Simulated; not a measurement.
# CsC16: a closer look at a trial structure

This session takes a relaxed cell of CsC16 and sets out to see whether it has a gap, which orbitals make up the states near it and how charge is shared and see how the gap depends on the functional.

Computed with an electronic-structure code (DFT PBE+D3(BJ), scalar-relativistic, plane waves, PAW, unless a step names another level, unless a step's input says otherwise).

### Step 1. Starting point

The structure is hexagonal, space group P6/mmm (No. 191). Conventional cell: a = 4.944 Å, b = 4.944 Å, c = 9.474 Å, α = 90.00°, β = 90.00°, γ = 120.00°. Cs (site symmetry 6/mmm) has 12 C at 3.33 Å as nearest neighbours. Around C (site symmetry m) lie 3 C at 1.43 Å. C (site symmetry 3m) has 3 C at 1.43 Å as nearest neighbours.

As a file:

```xyz
17
Lattice="4.9441 0.0000 0.0000 -2.4721 4.2817 0.0000 0.0000 0.0000 9.4737" Properties=species:S:1:pos:R:3 pbc="T T T"
Cs    0.0000    0.0000    0.0000
C     1.2358    0.7135    6.4601
C     0.0000    2.8545    6.4765
C     3.7084    0.7135    6.4601
C     2.4721    2.8548    6.4601
C     0.0000    1.4269    6.4601
C    -1.2363    3.5683    6.4601
C     2.4721    1.4272    6.4765
C     1.2363    3.5683    6.4601
C     1.2358    0.7135    3.0136
C     0.0000    2.8545    2.9972
C     3.7084    0.7135    3.0136
C     2.4721    2.8548    3.0136
C     0.0000    1.4269    3.0136
C    -1.2363    3.5683    3.0136
C     2.4721    1.4272    2.9972
C     1.2363    3.5683    3.0136
```

It is the end of an earlier relaxation with the same method, from a generated guess; it is a trial structure. At a tolerance of 0.05 Å it has space group P6/mmm (No. 191); it has 11.80 Å³/atom, an uncorrected energy of -0.01 eV/atom over the elements.

### Step 2. Bands, states and charges

File input.yaml:

```yaml
crystal:
  lattice:
    - [4.9441274172, 0.0, 0.0]
    - [-2.4720637086, 4.2817399429, 0.0]
    - [0.0, 0.0, 9.4737284789]
  atoms:
    - { symbol: Cs, position: [0.0, 0.0, 0.0] }
    - { symbol: C, position: [0.3332596186, 0.1666298093, 0.6818953553] }
    - { symbol: C, position: [0.3333333333, 0.6666666667, 0.683628452] }
    - { symbol: C, position: [0.8333701907, 0.1666298093, 0.6818953553] }
    - { symbol: C, position: [0.8333701907, 0.6667403814, 0.6818953553] }
    - { symbol: C, position: [0.1666298093, 0.3332596186, 0.6818953553] }
    - { symbol: C, position: [0.1666298093, 0.8333701907, 0.6818953553] }
    - { symbol: C, position: [0.6666666667, 0.3333333333, 0.683628452] }
    - { symbol: C, position: [0.6667403814, 0.8333701907, 0.6818953553] }
    - { symbol: C, position: [0.3332596186, 0.1666298093, 0.3181046447] }
    - { symbol: C, position: [0.3333333333, 0.6666666667, 0.316371548] }
    - { symbol: C, position: [0.8333701907, 0.1666298093, 0.3181046447] }
    - { symbol: C, position: [0.8333701907, 0.6667403814, 0.3181046447] }
    - { symbol: C, position: [0.1666298093, 0.3332596186, 0.3181046447] }
    - { symbol: C, position: [0.1666298093, 0.8333701907, 0.3181046447] }
    - { symbol: C, position: [0.6666666667, 0.3333333333, 0.316371548] }
    - { symbol: C, position: [0.6667403814, 0.8333701907, 0.3181046447] }
basis:
  ecutwfc: 420
kpoints:
  mp_grid: { grid: [12, 12, 4] }
  band_path:
    path:
      - [[0.0, 0.0, 0.0], [0.5, 0.0, 0.0], [0.33333333, 0.33333333, 0.0], [0.0, 0.0, 0.0], [0.0, 0.0, 0.5], [0.5, 0.0, 0.5], [0.33333333, 0.33333333, 0.5], [0.0, 0.0, 0.5]]
      - [[0.5, 0.0, 0.5], [0.5, 0.0, 0.0]]
      - [[0.33333333, 0.33333333, 0.5], [0.33333333, 0.33333333, 0.0]]
    npoints: 10
hamiltonian:
  xc: pbe
  dispersion: d3bj
scf:
  occupations: { method: gaussian, width: 0.1 }
  n_extra_bands: 42
output:
  forces: true
  stress: true
  eigenvalues: true
  populations: true
  dos: { projected: true, de: 0.02, nscf_kmesh: { grid: [15, 15, 5] } }
  bader: false
  write_density: true
  write_potential: true
  elf: true
  volumetric_format: npy
```

Launch:

```bash
$ dft run input.yaml --threads 1 --pin off --max-ram 2560MiB --backend cpu --events-out ev --progress --plain --runs-dir out
```

Output:

```text
Warning: RAYON_NUM_THREADS=1 ignored (pool sized by the plan → 1); use --threads N
scf.n_extra_bands = 42 over 37 filled bands (N_el = 73.0): the run solves 79 bands
Engine: dft, aarch64-unknown-linux-gnu
Pseudopotentials: kind: paw
Pseudopotential: Cs, paw, valence charge 9, recommended cutoff 420 eV (normal), Cs.paw
Pseudopotential: C, paw, valence charge 4, recommended cutoff 420 eV (normal), C.paw
Functional definition: PBE
  parameter kappa = 0.804
  parameter beta = 0.06672455060314922
  exchange = pbe_x(kappa = kappa, mu = beta*pi^2/3)
  correlation = pbe_c(beta = beta)
Crystal: 17 atoms, lattice volume = 200.554 Å³
Basis set: ecut = 420 eV, 3913 PW (Γ), exchange–correlation on 72×72×128 points (8 copies of the dense FFT grid, shifted against one another)
Bands: 79, of which v1, the nominal top of the filled ones, is band 37 counted from 1 (36 counted from 0)
Symmetry: 24 space group operations
Space group: P6/mmm (ITA 191), of the structure as read, at distance tolerance 5.9e-5 Å
k-points: 57 of 576
Non-local potential: Cs, projectors of the file, l = 0: 3, l = 1: 2, l = 2: 2, l = 3: 2
Non-local potential: C, projectors of the file, l = 0: 2, l = 1: 2, l = 2: 1
PAW form: soft (Blöchl's): semilocal exchange-correlation on the pseudo side does not see the compensation charge
PAW one-centre angular grid: Cs, 194 points (default); XC on 64 Gauss nodes
PAW one-centre angular grid: C, 110 points (default); XC on 64 Gauss nodes
Initial density: superposition of atomic densities (neutral atoms: chi_scale 0, normalization atom), corrected by the library's trained network
Initial wavefunctions: pseudopotential atomic-orbital guess
Functional: x = pbe(κ = 0.804, μ = 0.2195149727645171), c = pbe(β = 0.06672455060314922)
SCF iter   1: F=—  HF=-9688.364606 eV  |F-HF|=—  |Δ(HF+E_count)|=         —  Δρ=3.78e-3  dr2=1.77e-1  ethr=1.77e-3  ⟨swp⟩=5.7  Hψ=20998  notcnv=0  defer=998
preconditioner: auto → LDOS  [metal: Δε(μ)=0.041 eV  Ē_g=18.107 eV  σ=0.100 eV  W_gap=0.22  n_scr=36 (ndim 8)  ℏωp=22.4 eV  f_vac=0.117  D(μ)=3.08/eV (n_scr^D=22)  β→1.0]
SCF iter   2: F=—  HF=-9688.342648 eV  |F-HF|=—  |Δ(HF+E_count)|=   2.20e-2  Δρ=1.88e-3  dr2=1.25e-2  ethr=2.43e-4  ⟨swp⟩=3.0  Hψ=6663  notcnv=0  defer=1757
SCF iter   3: F=—  HF=-9688.341375 eV  |F-HF|=—  |Δ(HF+E_count)|=   1.27e-3  Δρ=7.80e-4  dr2=7.04e-3  ethr=1.71e-5  ⟨swp⟩=2.1  Hψ=4142  notcnv=0  defer=1757
SCF iter   4: F=—  HF=-9688.340827 eV  |F-HF|=—  |Δ(HF+E_count)|=   5.48e-4  Δρ=3.27e-4  dr2=1.47e-3  ethr=9.64e-6  ⟨swp⟩=2.3  Hψ=3178  notcnv=0  defer=1757
SCF iter   5: F=—  HF=-9688.340648 eV  |F-HF|=—  |Δ(HF+E_count)|=   1.79e-4  Δρ=6.93e-5  dr2=6.28e-5  ethr=2.01e-6  ⟨swp⟩=2.1  Hψ=3436  notcnv=0  defer=1757
SCF iter   6: F=—  HF=-9688.340501 eV  |F-HF|=—  |Δ(HF+E_count)|=   1.47e-4  Δρ=1.56e-5  dr2=1.45e-6  ethr=8.61e-8  ⟨swp⟩=2.0  Hψ=5175  notcnv=0  defer=1744
SCF iter   7: F=-9688.340501 eV  HF=-9688.340501 eV  |F-HF|=1.88e-8  |Δ(HF+E_count)|=   2.68e-7  Δρ=2.79e-6  dr2=3.64e-8  ethr=1.37e-10  ⟨swp⟩=20.9  Hψ=44521  notcnv=0
SCF 1 converged in 7 iterations: F = -9688.340501 eV  dr2 = 3.64e-8
NSCF: frozen V_eff on 93 k-points
NSCF: frozen V_eff on 81 k-points
SCF converged after 7 iterations
Free energy (F): -9688.340501 eV
Harris-Foulkes:  -9688.340501 eV  (|F-HF|=1.88e-8)
Internal energy: -9688.322383 eV  (E = F + TS)
E sigma→0 (E₀):  -9688.331442 eV
Entropy (-TS):   -0.018118 eV (-1.066 meV/atom)
Fermi energy:    7.480917 eV
--- Per-component energies (eV) ---
  E_band       = -204.599601
  E_kinetic    = 1602.389689
  E_local      = -4305.762449  (includes V_loc(G=0)·N_el)
  E_nonlocal   = 465.918449
  E_hartree    = 1621.671165
  E_xc         = -944.885467
  E_vxc        = -1080.897128  (∫ρ·V_xc dr)
  E_paw        = -6656.213451  (= ΣΔE_a)
  E_vpaw       = -129.585181  (= ΣTr[D̂ρ^β])
  E_aug_tail   = 0.000122  (compensation charges beyond the density's cutoff)
  E_ewald      = -1469.396418
  E_disp       = -2.044023  (pairwise vdW)
  E_smearing   = -0.018118  (= −TS)
  E_closure    = 0.000000  (closes the sum)
  Σ components = -9688.340501   (vs F -9688.340501, Δ=0.00e0)
--- Forces (eV/Å), atoms counted from 1 ---
  atom   1  Cs     0.00000000    -0.00000000     0.00000000
  atom   2  C      0.00047173     0.00027235    -0.00049206
  atom   3  C      0.00000000     0.00000000     0.00022463
  atom   4  C     -0.00047173     0.00027235    -0.00049206
  atom   5  C      0.00000000    -0.00054470    -0.00049206
  atom   6  C     -0.00000000     0.00054470    -0.00049206
  atom   7  C      0.00047173    -0.00027235    -0.00049206
  atom   8  C      0.00000000    -0.00000000     0.00022463
  atom   9  C     -0.00047173    -0.00027235    -0.00049206
  atom  10  C      0.00047173     0.00027235     0.00049206
  atom  11  C     -0.00000000     0.00000000    -0.00022463
  atom  12  C     -0.00047173     0.00027235     0.00049206
  atom  13  C     -0.00000000    -0.00054470     0.00049206
  atom  14  C      0.00000000     0.00054470     0.00049206
  atom  15  C      0.00047173    -0.00027235     0.00049206
  atom  16  C      0.00000000    -0.00000000    -0.00022463
  atom  17  C     -0.00047173    -0.00027235     0.00049206
  max |Σ_I F_I| component: 7.39e-17 eV/Å
--- Stress (GPa, compression-positive) ---
        0.007360       0.000000       0.000000
        0.000000       0.007360       0.000000
        0.000000       0.000000       0.039526
  P = ⅓ Tr σ = 0.0181 GPa (0.181 kbar)
--- Band table (eV; the first three rows and the last of 57) ---
  k-point 0: bands = ["-16.1620", "-12.9026", "-12.8117", "-7.7017", "-7.7017", "-7.6437", "-7.6109", "-7.6109", "-7.5594", "-6.6361", "-6.6019", "-6.5989", "-6.5989", "-6.5281", "-6.5281", "-3.1447", "-2.9346", "-2.9346", "-1.5323", "-0.2206", "0.2281", "0.2378", "0.2378", "0.2492", "0.2573", "0.2573", "3.6108", "3.6108", "3.6235", "3.6235", "3.8659", "3.8659", "3.9027", "4.2935", "4.2935", "4.4898", "7.0021", "7.5980", "7.5980", "8.0504", "8.4544", "8.4544", "8.5423", "10.7772", "10.7772", "11.5889", "12.6478", "12.6478", "12.6977", "13.5521", "13.7689", "13.8145", "13.8145", "13.9540", "13.9642", "13.9642", "14.8912", "14.8912", "14.9366", "14.9366", "15.0126", "16.7832", "16.7832", "17.3177", "17.3177", "17.8079", "17.9526", "18.6671", "18.8140", "18.8185", "18.8475", "18.9765", "18.9765", "19.0362", "19.0515", "19.2612", "19.5536", "19.5536", "20.5503"]
  k-point 1: bands = ["-16.1619", "-12.9153", "-12.7986", "-7.6989", "-7.6989", "-7.6436", "-7.6138", "-7.6138", "-7.5596", "-6.6573", "-6.5987", "-6.5987", "-6.5799", "-6.5284", "-6.5284", "-3.2007", "-2.9335", "-2.9335", "-1.3244", "-0.3965", "0.2278", "0.2371", "0.2371", "0.2492", "0.2578", "0.2578", "3.6109", "3.6109", "3.6236", "3.6236", "3.7844", "3.7844", "3.9102", "4.3870", "4.3870", "4.4803", "7.1011", "7.6591", "7.6591", "7.9961", "8.3425", "8.3425", "8.5497", "10.8682", "10.8682", "11.4646", "12.5539", "12.5539", "12.8036", "13.6073", "13.8092", "13.8092", "13.8131", "13.9140", "13.9655", "13.9655", "14.8936", "14.8936", "14.9332", "14.9332", "14.9832", "16.5949", "16.5949", "17.6910", "17.6910", "17.7769", "17.9490", "18.0443", "18.5868", "18.8177", "19.0279", "19.0518", "19.1196", "19.1810", "19.1810", "19.5703", "19.5703", "20.2923", "20.4939"]
  k-point 2: bands = ["-16.1619", "-12.9256", "-12.7878", "-7.6959", "-7.6959", "-7.6434", "-7.6170", "-7.6170", "-7.5597", "-6.6702", "-6.5983", "-6.5983", "-6.5662", "-6.5286", "-6.5286", "-3.2508", "-2.9324", "-2.9324", "-0.9596", "-0.7347", "0.2280", "0.2367", "0.2367", "0.2492", "0.2584", "0.2584", "3.6102", "3.6102", "3.6236", "3.6236", "3.7222", "3.7222", "3.9173", "4.4606", "4.4606", "4.4701", "7.2434", "7.7432", "7.7432", "7.8340", "8.2110", "8.2110", "8.6469", "10.9571", "10.9571", "11.2632", "12.4650", "12.4650", "13.0178", "13.6660", "13.7729", "13.8032", "13.8032", "13.9670", "13.9670", "14.0170", "14.7934", "14.8950", "14.8950", "14.9306", "14.9306", "16.4283", "16.4283", "17.5605", "17.8701", "17.9441", "18.2003", "18.2003", "18.7723", "18.8211", "19.0251", "19.0522", "19.2963", "19.3645", "19.3645", "19.7097", "19.7097", "19.8510", "19.8510"]
  k-point 56: bands = ["-16.1405", "-11.0222", "-10.9511", "-10.9511", "-10.8862", "-10.8515", "-10.8515", "-5.9906", "-5.9906", "-5.9235", "-5.9235", "-3.9477", "-3.8594", "-3.1352", "-3.1352", "-2.9991", "-1.1518", "-1.1518", "-1.1194", "-1.1082", "-1.1082", "-1.0789", "0.2246", "0.2333", "0.2333", "0.2526", "0.2644", "0.2644", "0.7773", "0.7773", "1.1852", "1.4593", "1.6199", "1.6199", "6.1634", "6.1634", "6.7203", "6.7203", "9.8671", "9.8671", "10.8335", "10.8335", "11.7073", "12.6336", "12.6336", "12.6793", "12.8966", "12.8966", "13.0506", "13.2221", "14.2200", "14.4994", "14.4994", "15.3670", "15.3670", "15.8250", "16.4265", "16.4527", "16.4850", "16.4850", "16.5313", "16.5313", "16.9360", "16.9360", "17.3982", "17.8353", "17.8353", "17.9181", "17.9181", "17.9481", "18.0067", "18.0537", "18.1258", "18.1258", "18.5771", "19.1382", "19.1545", "19.9488", "19.9488"]
--- Löwdin populations: 17 sites ---
  site symbol       q [e]
     0     Cs      8.1546
     1      C      4.0170
     2      C      4.0091
     3      C      4.0170
     4      C      4.0170
     5      C      4.0170
     6      C      4.0170
     7      C      4.0091
     8      C      4.0170
     9      C      4.0170
    10      C      4.0091
    11      C      4.0170
    12      C      4.0170
    13      C      4.0170
    14      C      4.0170
    15      C      4.0091
    16      C      4.0170
  spilling = 0.008287 (of n_electrons = 73.000000)
```

It took 2.5 min on 1 thread of Arm Neoverse V2, shared host; peak memory 1.1 GiB.

By site:

| atom | Löwdin electrons |
| --- | --- |
| Cs1 | 8.15 |
| C2 | 4.02 |
| C3 | 4.01 |
| C4 | 4.02 |
| C5 | 4.02 |
| C6 | 4.02 |
| C7 | 4.02 |
| C8 | 4.01 |
| C9 | 4.02 |
| C10 | 4.02 |
| C11 | 4.01 |
| C12 | 4.02 |
| C13 | 4.02 |
| C14 | 4.02 |
| C15 | 4.02 |
| C16 | 4.01 |
| C17 | 4.02 |

The Löwdin counts miss 0.60 of the 73 electrons, which the atomic orbitals do not span, so they are no charges.

bands.tsv at the labelled points (eV, zero at the Fermi level; the bands nearest the Fermi level):

```tsv
point	band 34	band 35	band 36	band 37	band 38	band 39	band 40	band 41
Γ	-3.19	-3.19	-2.99	-0.48	0.12	0.12	0.57	0.97
M	-4.02	-3.54	-3.32	1.24	1.49	1.53	1.91	2.03
K	-5.54	-1.29	-1.29	-0.79	-0.79	2.25	2.25	3.78
Γ	-3.19	-3.19	-2.99	-0.48	0.12	0.12	0.57	0.97
A	-3.02	-3.02	-3.01	-0.24	0.26	0.26	0.35	0.73
L	-3.96	-3.45	-3.36	1.35	1.47	1.55	1.95	1.98
H	-5.86	-1.32	-1.32	-0.76	-0.76	2.39	2.39	3.35
A	-3.02	-3.02	-3.01	-0.24	0.26	0.26	0.35	0.73
L	-3.96	-3.45	-3.36	1.35	1.47	1.55	1.95	1.98
M	-4.02	-3.54	-3.32	1.24	1.49	1.53	1.91	2.03
H	-5.86	-1.32	-1.32	-0.76	-0.76	2.39	2.39	3.35
K	-5.54	-1.29	-1.29	-0.79	-0.79	2.25	2.25	3.78
```

Counts of states by energy window (eV from the Fermi level), total and by projection:

```
from  to  total  C 2p
  -8  -7   7.80  7.29
  -7  -6   5.84  5.58
  -6  -5   5.06  4.91
  -5  -4   4.82  4.75
  -4  -3   3.33  3.29
  -3  -2   1.63  1.61
  -2  -1   0.41  0.40
  -1   0   1.03  0.84
   0   1   3.35  2.64
   1   2   3.90  2.35
   2   3   3.63  1.71
   3   4   4.33  1.59
   4   5   5.28  1.41
   5   6   3.89  1.21
```

Below -8 eV lie 43 or so more states.

Density in a lattice plane of the grid's cell (edges 4.94 and 4.94 Å, at 0.316 of the third edge), which holds C.

Ten even steps from ' ' (0.15 e/Å³) to '@' (2.06 e/Å³):
```
    ::==##@@@@**--..        ::==##@@@@**--..    
..::==**%%@@%%**--::......::==**%%@@%%**--::....
--++##%%%%%%%%**==--::--==++##%%%%%%%%**==--::--
##@@@@@@@@@@@@##**++++**##@@@@@@@@@@@@##**++++**
@@@@%%%%%%@@@@@@%%%%%%@@@@@@%%%%%%@@@@@@%%%%%%@@
##**++++**##@@@@@@@@@@%%##**++++**##@@@@%%@@@@%%
----::--==**%%%%%%%%##++==--::--==**%%%%%%%%##++
......::--++%%@@@@**==::......::--++%%@@@@**==::
      ..--**@@@@##==::        ..--**@@@@##==::  
    ..::++##@@##++::..      ..::++##@@##++::..  
    ::==##@@@@**--..        ::==##@@@@**--..    
..::==**@@@@%%++--::......::==**@@@@%%++--::....
--++##%%%%%%%%**==--::--==++##%%%%%%%%**==--::--
##%%@@@@%%@@@@##**++++**##%%@@@@@@@@@@##**++++**
@@@@%%%%%%@@@@@@%%%%%%@@@@@@%%%%%%@@@@@@%%%%%%@@
##**++++**##@@@@@@@@@@@@##**++++**##@@@@@@@@@@@@
----::--==**%%%%%%%%##++==--::--==**%%%%%%%%##++
......::--**%%@@%%**==::......::--**%%@@%%**==::
      ..--**@@@@##==::        ..--**@@@@##==::  
      ::++##@@##++::..      ..::++##@@##++::    
```
Columns run along the first of these edges and rows up along the second, over one cell in 24 and 20 even steps from the bottom left corner. Atoms in the plane (fractional): C at (0.33, 0.17), C at (0.33, 0.67), C at (0.83, 0.17), C at (0.83, 0.67), C at (0.17, 0.33), C at (0.17, 0.83), C at (0.67, 0.33), C at (0.67, 0.83).

ELF in the same plane.

Values, 12 rows by 12 columns:
```
0.21 0.51 0.59 0.60 0.52 0.22 0.22 0.51 0.59 0.60 0.52 0.21
0.79 0.59 0.04 0.56 0.77 0.54 0.77 0.55 0.04 0.57 0.78 0.52
0.93 0.60 0.56 0.92 0.59 0.59 0.92 0.59 0.58 0.92 0.57 0.60
0.78 0.52 0.77 0.59 0.05 0.55 0.76 0.54 0.76 0.58 0.04 0.59
0.23 0.22 0.54 0.59 0.55 0.50 0.24 0.23 0.54 0.59 0.55 0.51
0.03 0.22 0.77 0.92 0.76 0.24 0.04 0.24 0.76 0.92 0.77 0.22
0.23 0.51 0.55 0.59 0.54 0.23 0.24 0.50 0.55 0.59 0.54 0.22
0.78 0.59 0.04 0.58 0.76 0.54 0.76 0.55 0.05 0.59 0.77 0.52
0.93 0.60 0.57 0.92 0.58 0.59 0.92 0.59 0.59 0.92 0.56 0.60
0.79 0.52 0.78 0.57 0.04 0.55 0.77 0.54 0.77 0.56 0.04 0.59
0.21 0.21 0.52 0.60 0.59 0.51 0.22 0.22 0.52 0.60 0.59 0.51
0.03 0.21 0.79 0.93 0.78 0.23 0.03 0.23 0.78 0.93 0.79 0.21
```
Columns run along the first of these edges and rows up along the second, over one cell in 12 and 12 even steps from the bottom left corner. Atoms in the plane (fractional): C at (0.33, 0.17), C at (0.33, 0.67), C at (0.83, 0.17), C at (0.83, 0.67), C at (0.17, 0.33), C at (0.17, 0.83), C at (0.67, 0.33), C at (0.67, 0.83).

Both are smooth fields of the valence electrons: close to the nuclei they are not physical.

Outside the cores ELF peaks at 0.93 on the C–C line, 0.7 Å from C.

### Step 3. A run with other settings

Changes to input.yaml since step 2:

```diff
@@ -2,5 +2,5 @@
   lattice:
-    - [4.9441274172, 0.0, 0.0]
-    - [-2.4720637086, 4.2817399429, 0.0]
-    - [0.0, 0.0, 9.4737284789]
+    - [3.95530193, 0.0, 0.0]
+    - [-1.97765097, 3.42539195, 0.0]
+    - [0.0, 0.0, 7.57898278]
   atoms:
@@ -27,8 +27,2 @@
   mp_grid: { grid: [12, 12, 4] }
-  band_path:
-    path:
-      - [[0.0, 0.0, 0.0], [0.5, 0.0, 0.0], [0.33333333, 0.33333333, 0.0], [0.0, 0.0, 0.0], [0.0, 0.0, 0.5], [0.5, 0.0, 0.5], [0.33333333, 0.33333333, 0.5], [0.0, 0.0, 0.5]]
-      - [[0.5, 0.0, 0.5], [0.5, 0.0, 0.0]]
-      - [[0.33333333, 0.33333333, 0.5], [0.33333333, 0.33333333, 0.0]]
-    npoints: 10
 hamiltonian:
@@ -38,13 +32,6 @@
   occupations: { method: gaussian, width: 0.1 }
-  n_extra_bands: 42
+  max_iter: 100
 output:
   forces: true
+  eigenvalues: true
   stress: true
-  eigenvalues: true
-  populations: true
-  dos: { projected: true, de: 0.02, nscf_kmesh: { grid: [15, 15, 5] } }
-  bader: false
-  write_density: true
-  write_potential: true
-  elf: true
-  volumetric_format: npy
```

Launch:

```bash
$ dft run input.yaml --threads 1 --pin off --max-ram 2560MiB --backend cpu --events-out ev --progress --plain --runs-dir out
```

Output (excerpt; [...] marks lines left out):

```text
Warning: RAYON_NUM_THREADS=1 ignored (pool sized by the plan → 1); use --threads N
[...]
Pseudopotentials: kind: paw
Pseudopotential: Cs, paw, valence charge 9, recommended cutoff 420 eV (normal), Cs.paw
Pseudopotential: C, paw, valence charge 4, recommended cutoff 420 eV (normal), C.paw
Functional definition: PBE
[...]
Crystal: 17 atoms, lattice volume = 102.684 Å³
[...]
  atom   5  C      0.00000000    -0.05467851    -0.84647092
  atom   6  C     -0.00000000     0.05467851    -0.84647092
  atom   7  C      0.04735298    -0.02733926    -0.84647092
  atom   8  C     -0.00000000    -0.00000000     1.10294712
[...]
--- Stress (GPa, compression-positive) ---
      600.279228       0.000000       0.000000
        0.000000     600.279228       0.000000
        0.000000       0.000000      44.579404
  P = ⅓ Tr σ = 415.0460 GPa (4150.460 kbar)
--- Band table (eV; the first three rows and the last of 57) ---
[...]
```

Wall time 23 s (1 thread of Arm Neoverse V2, shared host); peak memory 0.5 GiB.

### Step 4. Checking the result

The run converged and reported no error. It gives a pressure of 415 GPa, far from the sound run.

The structure was scaled down until the atoms press into each other. The shortest distance in the input is 1.14 Å, between atoms 4 (C) and 6 (C).

Remedy: use the intended lattice or bond lengths.

| run | ending | energy change | pressure (GPa) | gap (eV) | force (eV/Å) | cycles | time |
| --- | --- | --- | --- | --- | --- | --- | --- |
| step 2 | converged | 0 | 0.0 | 0.00 | 0.00 | 7 | 2.5 min |
| altered | converged | +4.51 eV/atom | 415.0 | 0.00 | 1.10 | 9 | 23 s |

Changing the structure moves the energy by +4.51 eV/atom, and the pressure goes from 0.0 to 415.0 GPa and the largest force goes from 0.00 to 1.10 eV/Å.

[end of part 1 of 3]
